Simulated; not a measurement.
Write a Python script for the program's Python interface that makes a ladder of methods at one geometry of CH6AsNO, SMILES OCN[AsH2]. Level of theory (for the species named): MP2, def2-SVP basis, multiplicity 1. The script varies method: mp2, ccsd, ccsd_t.

`ch6asno.xyz`
```text
10

O    -0.83320    1.64370   -0.69670
C    -0.10610    0.72010   -0.05970
N    -0.49420   -0.60840   -0.55760
As    0.63280   -1.93780    0.36540
H    -1.80770    1.56270   -0.39420
H     0.96730    0.95080   -0.27320
H    -0.23720    0.79440    1.04410
H    -0.15770   -0.64980   -1.56050
H     0.21430   -1.37610    1.83150
H     1.90470   -1.15070    0.30380
```

Script `methods_ch6asno.py`:
```python
import dft as az

geometry = az.Crystal.molecule_from_extxyz("ch6asno.xyz")

calculation = geometry.calculation().basis(gaussian="def2-SVP")

methods = ["mp2", "ccsd", "ccsd_t"]
reports = [calculation.correlation(m).run(threads=1).report for m in methods]
print(f"Hartree-Fock reference {reports[0]['reference_energy_ev'] / 27.211386246:.6f} Ha")
best = reports[-1]["free_energy_ev"] - reports[-1]["reference_energy_ev"]
for method, each in zip(methods, reports):
    gained = each["free_energy_ev"] - each["reference_energy_ev"]
    print(f"{method:8s} total {each['free_energy_ev'] / 27.211386246:.6f} Ha  correlation {gained:9.4f} eV  ({100 * gained / best:.1f} % of the last)")
```

```console
$ python methods_ch6asno.py
Hartree-Fock reference -2404.411401 Ha
mp2      total -2405.155052 Ha  correlation  -20.2358 eV  (92.8 % of the last)
ccsd     total -2405.190890 Ha  correlation  -21.2110 eV  (97.2 % of the last)
ccsd_t   total -2405.212947 Ha  correlation  -21.8112 eV  (100.0 % of the last)
```

Notes:
- Total energies depend on the basis set; only differences at equal settings carry meaning.
- The geometry is a force-field or estimated start, not a minimum of this method, and the basis set is short of its limit. A lower total doesn't mark the better method: functionals have no common bound, and MP2 and coupled cluster aren't variational.
- Inner cores stay frozen; a filled d shell under the valence of the heavier atoms is correlated with it.
- The whole script took 28 s on 1 thread of Arm Neoverse V2, with other jobs on the host, peak memory 0.54 GiB.
